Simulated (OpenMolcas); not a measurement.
# CH5FOSi (SMILES CO[SiH2]F), step by step

Wanted: the energy (HF/ANO-R0), then the energy (CASSCF(2,2)/ANO-R1), then the energy along one coordinate (CASPT2(2,2)/ANO-R1), then an energy scan (SC-NEVPT2(2,2)/ANO-R1), then an energy scan (MC-PDFT[tPBE](2,2)/ANO-R1) of CH5FOSi. 

The calculation is run with OpenMolcas 26.06.

**1. The system as given**

The species is CH5FOSi (9 atoms), meant as a singlet with charge 0. As SMILES, `CO[SiH2]F`. Geometry: relaxed at PBE0-D4/def2-TZVP. This is one conformer, not always the lowest.

Bond lengths: C1–O2 1.412 Å, O2–Si3 1.623 Å, Si3–F4 1.598 Å, C1–H5 1.094 Å, C1–H6 1.091 Å, C1–H7 1.096 Å, Si3–H8 1.474 Å, Si3–H9 1.483 Å. Some angles: C1–O2–Si3 125.2°, O2–Si3–F4 111.1°, O2–C1–H5 110.6°, O2–C1–H6 108.3°, O2–C1–H7 111.7°, O2–Si3–H8 106.8°, O2–Si3–H9 110.6°, F4–Si3–H8 108.2°, F4–Si3–H9 105.9°, H5–C1–H6 108.8°.

**2. A single-point energy at HF/ANO-R0 (sfX2C) (run 1)**

The input, geom.xyz:

```xyz
9

C     -0.280200     1.150700    -0.688400
O     -0.743600    -0.064200    -0.138000
Si     0.168900    -1.127700     0.679900
F      1.202000    -1.865200    -0.290100
H      0.189600     0.979000    -1.660800
H     -1.135900     1.813600    -0.823000
H      0.443400     1.643500    -0.029000
H     -0.748200    -2.141700     1.231900
H      0.992400    -0.434200     1.700300
```

The input, step1.input:

```
&GATEWAY
 Coord = geom.xyz
 Basis = ANO-R0
 Group = NoSym

&SEWARD

&SCF
 PrOrbitals = 0

&LOCALISATION
 Occupied
 Freeze
 Pipek-Mezey

&LOCALISATION
 FileOrb = $Project.LocOrb
 Virtual
 Pipek-Mezey
```

Launch:

```console
$ export MOLCAS_MEM=1860
$ pymolcas step1.input > step1.log
```

Standard output:

```text
--- Start Module: gateway ---
[...]
--- Stop Module: gateway /rc=_RC_ALL_IS_WELL_ ---
[...]
      Basis functions           29
[...]
       Convergence after  11 Iterations
[...]
::    Total SCF energy                               -504.0354658685
[...]
      Total spin, S                                     0.0000000000
[...]
      Total electronic charge=   42.000000
      Total            charge=   -0.000000
[...]
      Dipole Moment (debye):
      Origin of the operator (angstrom)=    0.1505   -0.6540    0.0433
                   X= -2.7013E-01               Y=  8.6593E-01               Z= -1.2586E+00           Total=  1.5514E+00
      Quadrupole Moment (debye*angstrom):
[...]
--- Start Module: localisation ---
[...]
--- Stop Module: localisation /rc=_RC_ALL_IS_WELL_ ---
--- Start Module: localisation ---
[...]
--- Stop Module: localisation /rc=_RC_ALL_IS_WELL_ ---
[...]
```

Wall time 3.9 s (1 thread of AMD EPYC 7R43 (Zen 3), shared host); peak memory 0.38 GiB.

**3. The energy at CASSCF(2,2)/ANO-R1 (sfX2C, RICD fitting) (run 2)**

geom.xyz is that of step 2.

The input, step2.input:

```
>>> EXPORT MOLCAS_PRINT=2

&GATEWAY
  Coord
  geom.xyz
  Basis
  ANO-R0
  Group
  NoSym

&SEWARD

&RASSCF
  FileOrb
  $CurrDir/step1.LocOrb
  Alter
  2
  1 15 21
  1 22 29
  Spin
  1
  Nactel
  2 0 0
  Inactive
  20
  Ras2
  2
  OrbListing
  Nothing
>>> COPY $Project.RunFile RUNFIL1
>>> COPY $Project.RasOrb INPORB

&GATEWAY
  Coord
  geom.xyz
  Basis
  ANO-R1
  Group
  NoSym
  RICD

&SEWARD
>>> COPY $Project.RunFile RUNFIL2

&EXPBAS

&RASSCF
  FileOrb
  $Project.ExpOrb
  Spin
  1
  Nactel
  2 0 0
  Inactive
  20
  Ras2
  2
  OrbListing
  Nothing
  OrbAppear
  Compact
```

Launch:

```console
$ export MOLCAS_MEM=1860
$ pymolcas step2.input > step2.log
```

Standard output:

```text
--- Start Module: gateway ---
[...]
      Basis functions           29
[...]
      Number of active orbitals                  2
[...]
      Spin quantum number                      0.0
[...]
      Active orbitals                            2
[...]
      Number of CSFs                             3
[...]
      Number of root(s) required                 1
[...]
      Convergence after 11 iterations
[...]
      printout of CI-coefficients larger than  0.05 for root  1
      energy=    -504.055799
      conf/sym  11     Coeff  Weight
             1  20   0.99401 0.98806
             3  02  -0.10929 0.01194
      Natural orbitals and occupation numbers for root  1
      sym 1:   1.976112   0.023888
      ************************************************************************************************************************
      *                                                    Final results                                                     *
[...]
::    RASSCF root number  1 Total energy:   -504.05579925
[...]
      Basis functions           85
[...]
      Convergence after 14 iterations
[...]
      Natural orbitals and occupation numbers for root  1
      sym 1:   1.980860   0.019140
      ************************************************************************************************************************
      *                                                    Final results                                                     *
[...]
::    RASSCF root number  1 Total energy:   -504.96884370
[...]
      Total electronic charge=   42.000000
      Total            charge=   -0.000000
[...]
      Dipole Moment (debye):
      Origin of the operator (angstrom)=    0.1505   -0.6540    0.0433
                   X= -1.5299E-01               Y=  1.6313E+00               Z=  6.4522E-01           Total=  1.7609E+00
      Quadrupole Moment (debye*angstrom):
[...]
```

Wall time 11 s (1 thread of AMD EPYC 7R43 (Zen 3), shared host); peak memory 0.38 GiB.

**4. The energy along one coordinate at CASPT2(2,2)/ANO-R1 (sfX2C, RICD fitting, ipea shift 0.25 Eh, pt2 variant SS) (run 3)**

The input, step3.inp:

```
>>> COPY $CurrDir/step2.RasOrb $Project.RasOrb
>>> ForEach K in (1, 2, 3, 4, 5, 6, 7, 8, 9)

&gateway
  coord = $CurrDir/point$K.xyz
  basis = ANO-R1
  group = NoSym
  ricd

&seward

&rasscf
  fileorb = $Project.RasOrb
  spin = 1
  nactel = 2 0 0
  inactive = 20
  ras2 = 2
  orblisting = Nothing
  orbappear = Compact

&caspt2
  imaginary = 0.2
  frozen = 8
>>> EndDo
```

Launch:

```console
$ export MOLCAS_MEM=1860
$ pymolcas step3.inp > step3.log
```

Standard output:

```text
[...]
      Basis functions           85
[...]
      Number of active orbitals                  2
[...]
      Spin quantum number                      0.0
[...]
      Active orbitals                            2
[...]
      Number of CSFs                             3
[...]
      Number of root(s) required                 1
[...]
      Convergence after 13 iterations
[...]
      printout of CI-coefficients larger than  0.05 for root  1
      energy=    -504.947879
      conf/sym  11     Coeff  Weight
             1  20   0.99717 0.99434
             3  02  -0.07524 0.00566
      Natural orbitals and occupation numbers for root  1
      sym 1:   1.988679   0.011321
      ************************************************************************************************************************
      *                                                    Final results                                                     *
[...]
::    RASSCF root number  1 Total energy:   -504.94787858
[...]
::    CASPT2 Root  1     Total energy:   -505.55173212
[...]
      Convergence after 13 iterations
[...]
      Natural orbitals and occupation numbers for root  1
      sym 1:   1.980857   0.019143
      ************************************************************************************************************************
      *                                                    Final results                                                     *
[...]
      Convergence after 20 iterations
[...]
      Convergence after 18 iterations
[...]
      Convergence after 16 iterations
[...]
::    RASSCF root number  1 Total energy:   -504.82679695
[...]
::    CASPT2 Root  1     Total energy:   -505.39767104
[...]
      Convergence after 15 iterations
[...]
::    RASSCF root number  1 Total energy:   -504.82620679
[...]
      Reference weight:           0.85930
[...]
::    CASPT2 Root  1     Total energy:   -505.39587496
[...]
```

It took 77 s on 1 thread of AMD EPYC 7R43 (Zen 3), shared host; peak memory 0.085 GiB.

The scan, from its lowest point:

| O2–C1 (Å) | energy (kJ/mol) |
| --- | --- |
| 1.271 | 49.6 |
| 1.412 | 0.0 |
| 1.553 | 26.4 |
| 1.765 | 117.6 |
| 2.047 | 248.2 |
| 2.400 | 368.7 |
| 2.824 | 434.0 |
| 3.389 | 454.0 |
| 4.236 | 458.8 |

**5. An energy scan at SC-NEVPT2(2,2)/ANO-R1 (sfX2C, RICD fitting, pt2 variant SC-NEVPT2) (run 4)**

The input, step4.inp:

```
* CH5FOSi NEVPT2
>>> COPY $CurrDir/step2.RasOrb $Project.RasOrb
>>> ForEach K in (1, 2, 3, 4, 5, 6, 7, 8, 9)

&GATEWAY
  COORD = $CurrDir/point$K.xyz
  BASIS = ANO-R1
  GROUP = NoSym
  RICD

&SEWARD

&RASSCF
  FILEORB = $Project.RasOrb
  SPIN = 1
  NACTEL = 2 0 0
  INACTIVE = 20
  RAS2 = 2
  ORBLISTING = Nothing
  ORBAPPEAR = Compact

&CASPT2
  SC-NEVPT2
  FROZEN = 8
>>> EndDo
```

Launch:

```console
$ export MOLCAS_MEM=1860
$ pymolcas step4.inp > step4.log
```

Standard output:

```text
--- Start Module: gateway ---
[...]
      Basis functions           85
[...]
      Number of active orbitals                  2
[...]
      Spin quantum number                      0.0
[...]
      Active orbitals                            2
[...]
      Number of CSFs                             3
[...]
      Number of root(s) required                 1
[...]
      Convergence after 13 iterations
[...]
      printout of CI-coefficients larger than  0.05 for root  1
      energy=    -504.947879
      conf/sym  11     Coeff  Weight
             1  20   0.99717 0.99434
             3  02  -0.07524 0.00566
      Natural orbitals and occupation numbers for root  1
      sym 1:   1.988679   0.011321
      ************************************************************************************************************************
      *                                                    Final results                                                     *
[...]
::    RASSCF root number  1 Total energy:   -504.94787858
[...]
::    SC-NEVPT2 Root  1     Total energy:   -505.54811779
[...]
      Convergence after 13 iterations
[...]
      Natural orbitals and occupation numbers for root  1
      sym 1:   1.980857   0.019143
      ************************************************************************************************************************
      *                                                    Final results                                                     *
[...]
      Convergence after 20 iterations
[...]
      Convergence after 18 iterations
[...]
      Convergence after 16 iterations
[...]
::    RASSCF root number  1 Total energy:   -504.82679695
[...]
::    SC-NEVPT2 Root  1     Total energy:   -505.39224878
[...]
      Convergence after 15 iterations
[...]
::    RASSCF root number  1 Total energy:   -504.82620679
[...]
::    SC-NEVPT2 Root  1     Total energy:   -505.39073335
[...]
```

Run time: 69 s. Hardware: 1 thread of AMD EPYC 7R43 (Zen 3), shared host; peak memory 0.087 GiB.

The scan, from its lowest point:

| O2–C1 (Å) | energy (kJ/mol) |
| --- | --- |
| 1.271 | 54.5 |
| 1.412 | 0.0 |
| 1.553 | 22.1 |
| 1.765 | 110.0 |
| 2.047 | 243.7 |
| 2.400 | 374.8 |
| 2.824 | 444.4 |
| 3.389 | 463.7 |
| 4.236 | 467.7 |

**6. An energy scan at MC-PDFT[tPBE](2,2)/ANO-R1 (sfX2C, RICD fitting) (run 5)**

The input, step5.inp:

```
>>> COPY $CurrDir/step2.RasOrb $Project.RasOrb
>>> ForEach K in (1, 2, 3, 4, 5, 6, 7, 8, 9)

&GATEWAY
 Coord
 $CurrDir/point$K.xyz
 Basis
 ANO-R1
 Group
 NoSym
 RICD

&SEWARD

&RASSCF
 FileOrb
 $Project.RasOrb
 Spin
 1
 Nactel
 2 0 0
 Inactive
 20
 Ras2
 2
 OrbListing
 Nothing
 OrbAppear
 Compact

&MCPDFT
 KSDFT
 T:PBE
>>> EndDo
```

Launch:

```console
$ export MOLCAS_MEM=1860
$ pymolcas step5.inp > step5.log
```

Standard output:

```text
--- Start Module: gateway ---
[...]
      Basis functions           85
[...]
      Number of active orbitals                  2
[...]
      Spin quantum number                      0.0
[...]
      Active orbitals                            2
[...]
      Number of CSFs                             3
[...]
      Number of root(s) required                 1
[...]
      Convergence after 13 iterations
[...]
      printout of CI-coefficients larger than  0.05 for root  1
      energy=    -504.947879
      conf/sym  11     Coeff  Weight
             1  20   0.99717 0.99434
             3  02  -0.07524 0.00566
      Natural orbitals and occupation numbers for root  1
      sym 1:   1.988679   0.011321
      ************************************************************************************************************************
      *                                                    Final results                                                     *
[...]
::    RASSCF root number  1 Total energy:   -504.94787858
[...]
::    MCPDFT root number  1 Total energy:   -506.15896977
[...]
      Convergence after 13 iterations
[...]
      Natural orbitals and occupation numbers for root  1
      sym 1:   1.980857   0.019143
      ************************************************************************************************************************
      *                                                    Final results                                                     *
[...]
      Convergence after 20 iterations
[...]
      Convergence after 18 iterations
[...]
      Convergence after 16 iterations
[...]
::    RASSCF root number  1 Total energy:   -504.82679695
[...]
::    MCPDFT root number  1 Total energy:   -505.99314027
[...]
      Convergence after 15 iterations
[...]
::    RASSCF root number  1 Total energy:   -504.82620679
[...]
::    MCPDFT root number  1 Total energy:   -505.99162572
[...]
```

Wall time 74 s (1 thread of AMD EPYC 7R43 (Zen 3), shared host); peak memory 0.085 GiB.

The scan, from its lowest point:

| O2–C1 (Å) | energy (kJ/mol) |
| --- | --- |
| 1.271 | 49.1 |
| 1.412 | 0.0 |
| 1.553 | 24.6 |
| 1.765 | 112.6 |
| 2.047 | 242.7 |
| 2.400 | 377.5 |
| 2.824 | 460.5 |
| 3.389 | 484.4 |
| 4.236 | 488.4 |

**7. What came out**

| quantity | value |
| --- | --- |
| run 1, HF/ANO-R0: total energy | -504.03547 Eh |
| run 1, HF/ANO-R0: dipole moment | 1.55 D |
| run 1, HF/ANO-R0: HOMO energy | -11.96 eV |
| run 1, HF/ANO-R0: LUMO energy | 3.53 eV |
| run 1, HF/ANO-R0: HOMO–LUMO gap | 15.49 eV |
| run 2, CASSCF(2,2)/ANO-R1: total energy | -504.96884 Eh |
| run 2, CASSCF(2,2)/ANO-R1: dipole moment (CASSCF density) | 1.76 D |
| run 3, CASPT2(2,2)/ANO-R1: lowest energy of the scan | -505.57061 Eh |
| run 4, SC-NEVPT2(2,2)/ANO-R1: lowest energy of the scan | -505.56887 Eh |
| run 5, MC-PDFT[tPBE](2,2)/ANO-R1: lowest energy of the scan | -506.17765 Eh |

In words: Mulliken charges (run 1, HF/ANO-R0) run from -0.77 on C1 to +0.89 on Si3; they depend strongly on the basis.
